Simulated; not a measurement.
# CuRe3 (element-swapped structure): how the settings move a single-point run, part 2 of 2

Question: which choices in the input matter for CuRe3 (element-swapped structure)?

Reference level DFT PBE, plane waves, PAW, scalar-relativistic, no spin polarisation. Earlier steps stand in the parts before.

**6. Changing settings: mp_grid.grid [3, 3, 3]**

The input, input.yaml:

```yaml
crystal:
  lattice:
    - [4.74877, 0.0, 0.0]
    - [0.0, 4.74877, 0.0]
    - [0.0, 0.0, 4.74877]
  atoms:
    - { symbol: Cu, position: [0.0, 0.0, 0.0] }
    - { symbol: Cu, position: [0.5, 0.5, 0.5] }
    - { symbol: Re, position: [0.25, 0.0, 0.5] }
    - { symbol: Re, position: [0.5, 0.75, 0.0] }
    - { symbol: Re, position: [0.75, 0.0, 0.5] }
    - { symbol: Re, position: [0.5, 0.25, 0.0] }
    - { symbol: Re, position: [0.0, 0.5, 0.75] }
    - { symbol: Re, position: [0.0, 0.5, 0.25] }
  symmetry: { tolerance: 0.0003 }
kpoints:
  mp_grid: { grid: [3, 3, 3], shift: [0, 0, 0] }
magnetization:
  spin_polarized: false
scf:
  occupations: { method: fermi_dirac }
hamiltonian:
  pseudopotentials: { kind: paw }
  xc: pbe
basis:
  ecutwfc: 420
output:
  forces: true
  stress: true
  eigenvalues: true
```

Launch:

```
$ dft run input.yaml --threads 1 --pin off --max-ram 2560MiB --backend cpu --events-out ev --progress --plain --runs-dir out
```

What it wrote:

```text
Warning: RAYON_NUM_THREADS=1 ignored (pool sized by the plan → 1); use --threads N
Engine: dft, aarch64-unknown-linux-gnu
Pseudopotentials: kind: paw
Pseudopotential: Cu, paw, valence charge 19, recommended cutoff 420 eV (normal), Cu.paw
Pseudopotential: Re, paw, valence charge 15, recommended cutoff 420 eV (normal), Re.paw
Functional definition: PBE
  parameter kappa = 0.804
  parameter beta = 0.06672455060314922
  exchange = pbe_x(kappa = kappa, mu = beta*pi^2/3)
  correlation = pbe_c(beta = beta)
Crystal: 8 atoms, lattice volume = 107.089 Å³
Basis set: ecut = 420 eV, 2103 PW (Γ), exchange–correlation on 64×64×64 points (8 copies of the dense FFT grid, shifted against one another)
Bands: 77, of which v1, the nominal top of the filled ones, is band 64 counted from 1 (63 counted from 0)
Symmetry: 48 space group operations
Space group: Pm-3n (ITA 223), of the structure as read, at distance tolerance 1.4e-3 Å
k-points: 4 of 27
Non-local potential: Cu, projectors of the file, l = 0: 3, l = 1: 2, l = 2: 3, l = 3: 1
Non-local potential: Re, projectors of the file, l = 0: 3, l = 1: 2, l = 2: 2, l = 3: 1
PAW form: soft (Blöchl's): semilocal exchange-correlation on the pseudo side does not see the compensation charge
PAW one-centre angular grid: Cu, 590 points (default); XC on 64 Gauss nodes
PAW one-centre angular grid: Re, 590 points (default); XC on 64 Gauss nodes
Initial density: superposition of atomic densities (neutral atoms: chi_scale 0, normalization atom), corrected by the library's trained network
Initial wavefunctions: pseudopotential atomic-orbital guess
Functional: x = pbe(κ = 0.804, μ = 0.2195149727645171), c = pbe(β = 0.06672455060314922)
SCF iter   1: F=—  HF=-78456.406443 eV  |F-HF|=—  |Δ(HF+E_count)|=         —  Δρ=1.88e-2  dr2=3.44e-1  ethr=1.77e-3  ⟨swp⟩=5.2  Hψ=974  notcnv=0
preconditioner: auto → Resta (q_TF=auto, 2.811 Å⁻¹)  ε∞=22.4  [insulator: Δε(μ)=0.438 eV  Ē_g=6.209 eV  σ=0.100 eV  W_gap=0.76  n_scr=32 (ndim 8)  ℏωp=28.7 eV  f_vac=0.000  D(μ)=2.70/eV (n_scr^D=18)  ε∞_Penn≈22.4]
SCF iter   2: F=—  HF=-78456.360218 eV  |F-HF|=—  |Δ(HF+E_count)|=   4.62e-2  Δρ=7.02e-3  dr2=5.65e-2  ethr=2.69e-4  ⟨swp⟩=2.2  Hψ=494  notcnv=0  defer=1
SCF iter   3: F=—  HF=-78456.344436 eV  |F-HF|=—  |Δ(HF+E_count)|=   1.58e-2  Δρ=4.62e-3  dr2=2.19e-2  ethr=4.41e-5  ⟨swp⟩=2.0  Hψ=445  notcnv=0  defer=1
SCF iter   4: F=—  HF=-78456.340479 eV  |F-HF|=—  |Δ(HF+E_count)|=   3.96e-3  Δρ=8.95e-4  dr2=4.50e-4  ethr=1.71e-5  ⟨swp⟩=2.0  Hψ=418  notcnv=0  defer=1
SCF iter   5: F=—  HF=-78456.340478 eV  |F-HF|=—  |Δ(HF+E_count)|=   1.14e-6  Δρ=1.33e-4  dr2=1.73e-5  ethr=3.51e-7  ⟨swp⟩=2.0  Hψ=494  notcnv=0  defer=1
SCF iter   6: F=—  HF=-78456.340786 eV  |F-HF|=—  |Δ(HF+E_count)|=   3.08e-4  Δρ=3.62e-5  dr2=8.81e-7  ethr=1.35e-8  ⟨swp⟩=2.0  Hψ=561  notcnv=0  defer=1
SCF iter   7: F=-78456.340787 eV  HF=-78456.340787 eV  |F-HF|=7.83e-8  |Δ(HF+E_count)|=   8.41e-7  Δρ=1.06e-5  dr2=9.98e-8  ethr=7.81e-11  ⟨swp⟩=6.5  Hψ=1236  notcnv=0
SCF 1 converged in 7 iterations: F = -78456.340787 eV  dr2 = 9.98e-8
SCF converged after 7 iterations
Free energy (F): -78456.340787 eV
Harris-Foulkes:  -78456.340787 eV  (|F-HF|=7.83e-8)
Internal energy: -78456.221712 eV  (E = F + TS)
E sigma→0 (E₀):  -78456.281249 eV
Entropy (-TS):   -0.119075 eV (-14.884 meV/atom)
Fermi energy:    24.616378 eV
--- Per-component energies (eV) ---
  E_band       = -936.793949
  E_kinetic    = 3862.293041
  E_local      = -12949.343800  (includes V_loc(G=0)·N_el)
  E_nonlocal   = 1066.678534
  E_hartree    = 5448.802376
  E_xc         = -2610.064117
  E_vxc        = -2065.317402  (∫ρ·V_xc dr)
  E_paw        = -55272.336167  (= ΣΔE_a)
  E_vpaw       = -1748.689227  (= ΣTr[D̂ρ^β])
  E_aug_tail   = 0.000201  (compensation charges beyond the density's cutoff)
  E_ewald      = -18002.251780
  E_smearing   = -0.119075  (= −TS)
  E_closure    = 0.000000  (closes the sum)
  Σ components = -78456.340787   (vs F -78456.340787, Δ=0.00e0)
--- Forces (eV/Å), atoms counted from 1 ---
  atom   1  Cu     0.00000000    -0.00000000     0.00000000
  atom   2  Cu     0.00000000    -0.00000000    -0.00000000
  atom   3  Re     0.00000000    -0.00000000     0.00000000
  atom   4  Re     0.00000000     0.00000000     0.00000000
  atom   5  Re    -0.00000000     0.00000000     0.00000000
  atom   6  Re    -0.00000000    -0.00000000     0.00000000
  atom   7  Re     0.00000000     0.00000000    -0.00000000
  atom   8  Re    -0.00000000     0.00000000     0.00000000
  max |Σ_I F_I| component: 4.05e-18 eV/Å
--- Stress (GPa, compression-positive) ---
       20.243403      -0.000000       0.000000
        0.000000      20.243403       0.000000
        0.000000       0.000000      20.243403
  P = ⅓ Tr σ = 20.2434 GPa (202.434 kbar)
--- Band table (eV) ---
  k-point 0: bands = ["-89.0184", "-89.0184", "-56.2703", "-56.2146", "-56.2146", "-55.9985", "-55.9985", "-55.9985", "-46.3855", "-46.3855", "-46.3855", "-46.3854", "-46.3854", "-46.3854", "-19.5713", "-19.5713", "-19.3803", "-18.3136", "-18.3136", "-18.3136", "-17.8526", "-17.8526", "-17.8526", "-17.8412", "-17.8412", "-17.8412", "-17.7146", "-17.7146", "-17.7146", "-17.1544", "-17.1544", "-17.1544", "13.6040", "17.0553", "17.0553", "17.8715", "17.8998", "17.8998", "17.8998", "18.3731", "19.3982", "19.3982", "19.3982", "19.6740", "19.6740", "19.6740", "20.2475", "20.2942", "20.2942", "20.6104", "20.6104", "20.6803", "20.6803", "20.6803", "21.1430", "21.1430", "21.1430", "22.3913", "22.3913", "22.6396", "22.6396", "22.6396", "25.0995", "25.0995", "25.0995", "26.4262", "26.4262", "27.0191", "27.0191", "27.0191", "27.1023", "27.1023", "27.1023", "28.2366", "28.2366", "29.9185", "29.9185"]
  k-point 1: bands = ["-89.0184", "-89.0184", "-56.2495", "-56.2250", "-56.1681", "-56.0568", "-55.9985", "-55.9985", "-46.3855", "-46.3855", "-46.3855", "-46.3855", "-46.3853", "-46.3853", "-19.5483", "-19.4975", "-18.9552", "-18.2998", "-18.2998", "-18.1874", "-17.9591", "-17.9277", "-17.9277", "-17.8183", "-17.7886", "-17.7620", "-17.7620", "-17.7493", "-17.7321", "-17.7321", "-17.1559", "-17.1559", "14.6280", "16.6107", "16.8439", "17.2857", "18.2735", "18.2735", "18.7630", "19.0174", "19.0938", "19.0938", "19.3054", "19.7250", "19.7920", "19.7920", "19.9023", "20.1224", "20.4842", "20.5497", "20.5497", "20.5702", "21.0140", "21.2330", "21.5127", "21.6222", "21.6222", "22.3055", "22.4484", "22.5518", "22.5518", "22.6970", "24.7672", "25.1082", "25.1082", "25.4888", "25.6110", "25.8950", "26.6539", "26.6539", "26.8566", "26.8566", "27.5408", "27.5744", "27.6717", "28.6629", "28.6629"]
  k-point 2: bands = ["-89.0184", "-89.0184", "-56.2362", "-56.1872", "-56.1617", "-56.0618", "-56.0525", "-55.9985", "-46.3855", "-46.3855", "-46.3854", "-46.3854", "-46.3853", "-46.3852", "-19.5256", "-19.0299", "-18.9262", "-18.2427", "-18.2034", "-18.1885", "-18.0099", "-17.9913", "-17.9118", "-17.8863", "-17.8475", "-17.7978", "-17.7689", "-17.7345", "-17.7305", "-17.7158", "-17.6978", "-17.1571", "15.5412", "16.8654", "17.1221", "17.8158", "17.8622", "18.1340", "18.2800", "19.0508", "19.1584", "19.3181", "19.7004", "19.7330", "19.8525", "20.1730", "20.1813", "20.1882", "20.4672", "20.5455", "20.6945", "20.6963", "21.0938", "21.2235", "21.4342", "21.5231", "22.0016", "22.2244", "22.3753", "22.4348", "23.0796", "23.4898", "24.1545", "24.2722", "24.3468", "24.8772", "25.3656", "25.5845", "25.7385", "25.7864", "26.1248", "26.4014", "26.9221", "27.2459", "27.5575", "27.7650", "28.3570"]
  k-point 3: bands = ["-89.0184", "-89.0184", "-56.1893", "-56.1687", "-56.1687", "-56.0598", "-56.0598", "-56.0531", "-46.3854", "-46.3854", "-46.3854", "-46.3853", "-46.3853", "-46.3853", "-19.0110", "-19.0110", "-18.9384", "-18.2081", "-18.1557", "-18.1300", "-18.1300", "-17.9275", "-17.9036", "-17.8856", "-17.8856", "-17.7942", "-17.7942", "-17.7439", "-17.7433", "-17.7433", "-17.7331", "-17.7331", "16.4335", "17.5629", "17.7540", "17.7540", "18.2354", "18.2354", "18.3273", "18.8069", "19.4579", "19.4579", "19.6552", "19.6552", "19.9466", "19.9466", "20.0886", "20.2856", "20.2856", "20.3074", "20.6501", "20.9909", "20.9909", "21.3363", "21.3363", "21.3703", "22.3016", "22.3016", "22.7630", "22.7742", "22.9125", "22.9125", "23.5277", "23.5277", "24.8665", "24.8665", "25.3789", "25.5368", "25.5459", "25.6946", "25.6946", "25.9851", "25.9851", "26.8474", "26.8474", "27.2364", "28.1247"]
```

Run time: 2.4 s. Hardware: 1 thread of Arm Neoverse V1, shared host; peak memory 0.35 GiB.

Changing the k-point mesh moves the energy by +17.6 meV/atom, and the pressure goes from 23.6 to 20.2 GPa. The energy is not variational in the mesh, so the sign tells nothing. Cost: 7 SCF cycles against 8, 2.4 s against 5.5 s. The variant is not converged in its settings.

**7. Side by side**

What follows sums up all 2 parts.

| run | ending | energy change | pressure (GPa) | gap (eV) | force (eV/Å) | cycles | time |
| --- | --- | --- | --- | --- | --- | --- | --- |
| reference | converged | 0 | 23.6 | 0.00 | 0.00 | 8 | 5.5 s |
| 1: pseudopotentials.kind nc | converged | not comparable | 18.7 | 0.00 | 0.00 | 12 | 8.7 s |
| 2: mp_grid.grid [5, 5, 5], xc_grid 3 | converged | +31.1 meV/atom | 22.5 | 0.00 | 0.00 | 8 | 7.2 s |
| 3: chi_scale 0.0, hubbard.sites [{species: Re, l: d, u_eff: 3.0}], hubbard.double_counting fll | converged | +2.66 eV/atom (U changed: no physical gain or loss) | 22.1 | 0.00 | 0.00 | 11 | 10 s |
| 4: mp_grid.grid [3, 3, 3] | converged | +17.6 meV/atom | 20.2 | 0.00 | 0.00 | 7 | 2.4 s |

Times don't compare one to one where runs were asked for different outputs or read a saved state (see the inputs); cycles may leave out searches for a lower state.

Residual by cycle in the longest SCF loop of each run; runs are numbered as in the table. The quantity is the density residual dr2, in eV.

| cycle | reference | run 1 | run 2 | run 3 | run 4 |
| --- | --- | --- | --- | --- | --- |
| 1 | 0.17 | 1.4e3 | 0.28 | 165 | 0.344 |
| 2 | 0.031 | 111 | 0.0307 | 75.8 | 0.0565 |
| 3 | 0.0101 | 44.7 | 0.0163 | 9.56 | 0.0219 |
| 4 | 2.0e-4 | 15.8 | 4.0e-4 | 0.426 | 4.5e-4 |
| 5 | 1.8e-5 | 0.483 | 2.6e-5 | 0.541 | 1.7e-5 |
| 6 | 4.2e-7 | 0.568 | 1.2e-6 | 0.00215 | 8.8e-7 |
| 7 | 2.7e-7 | 0.0952 | 4.5e-7 | 9.3e-5 | 1.0e-7 |
| 8 | 1.2e-8 | 0.00309 | 4.5e-9 | 3.7e-4 | - |
| 9 | - | 5.8e-5 | - | 6.4e-5 | - |
| 10 | - | 4.3e-7 | - | 2.5e-6 | - |
| 11 | - | 5.3e-7 | - | 2.6e-9 | - |
| 12 | - | 9.3e-9 | - | - | - |

What this shows: Of the converged runs whose energies compare with the reference's, «mp_grid.grid [5, 5, 5], xc_grid 3» moves the energy most (+31.1 meV/atom). Run 1 ran under the cutoff that the potentials recommend, as the log warns, so basis error is mixed into its values, and swamps them where the cutoff is far short. A changed U is a change of model: its shifts are not errors of convergence. The structure is not at rest: the sound run finds 24 GPa, so these are no properties of the relaxed crystal. 

Caveats on the reference run: it is run without spin, though an odd electron count or open d shells could carry moments; its mesh is coarse for a cell with so small a gap or none; the structure is made up and not relaxed.
